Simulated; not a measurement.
# TePb2S: relaxation and set-up runs

Computed with an electronic-structure code (DFT PBEsol, scalar-relativistic, plane waves, PAW, unless a step's input says otherwise).

## Step 1: The structure to begin with

It takes space group R-3m (No. 166, trigonal). The conventional cell has a = 4.444 Å, b = 4.444 Å, c = 21.780 Å, α = 90.00°, β = 90.00°, γ = 120.00°. Te (site symmetry -3m) has 6 Pb at 3.25 Å as nearest neighbours. Pb (site symmetry 3m) is surrounded by 3 S at 3.04 Å and 3 Te at 3.25 Å. S (site symmetry -3m) is surrounded by 6 Pb at 3.04 Å.

Structure file:

```xyz
4
Lattice="2.2220 1.2829 7.2599 -2.2220 1.2829 7.2599 0.0000 -2.5657 7.2599" Properties=species:S:1:pos:R:3 pbc="T T T"
Te    0.0000    0.0000   10.8898
Pb    0.0000    0.0000   16.1542
Pb    0.0000    0.0000    5.6254
S     0.0000    0.0000    0.0000
```

The structure comes from the Materials Project (structure only). Such an entry need not be the stable form.

(A quick probe on a coarse mesh, which set the mesh and smearing, is not shown.)

## Step 3: Full relaxation

Contents of input.yaml:

```yaml
crystal:
  lattice:
    - [2.2219760738, 1.2828584843, 7.2598916063]
    - [-2.2219760738, 1.2828584843, 7.2598916063]
    - [0.0, -2.5657169687, 7.2598916063]
  atoms:
    - { symbol: Te, position: [0.5, 0.5, 0.5] }
    - { symbol: Pb, position: [0.741712, 0.741712, 0.741712] }
    - { symbol: Pb, position: [0.258288, 0.258288, 0.258288] }
    - { symbol: S, position: [0.0, 0.0, 0.0] }
basis:
  ecutwfc: 420
kpoints:
  mp_grid: { grid: [9, 9, 9] }
hamiltonian:
  xc: pbesol
scf:
  occupations: { method: gaussian, width: 0.02 }
output:
  forces: true
  stress: true
  eigenvalues: true
relax:
  adjacent_minimum: "off"
  f_tol: 0.005
  max_steps: 80
  cell: { stress_tol: 0.05 }
```

The run is started by

```console
dft run input.yaml --threads 1 --pin off --max-ram 2048MiB --backend cpu --events-out ev --progress --plain --runs-dir out
```

Q: Estimate wall time and peak memory on 1 thread of Arm Neoverse V2, shared host.

About 85 s, with a peak of 0.55 GiB.
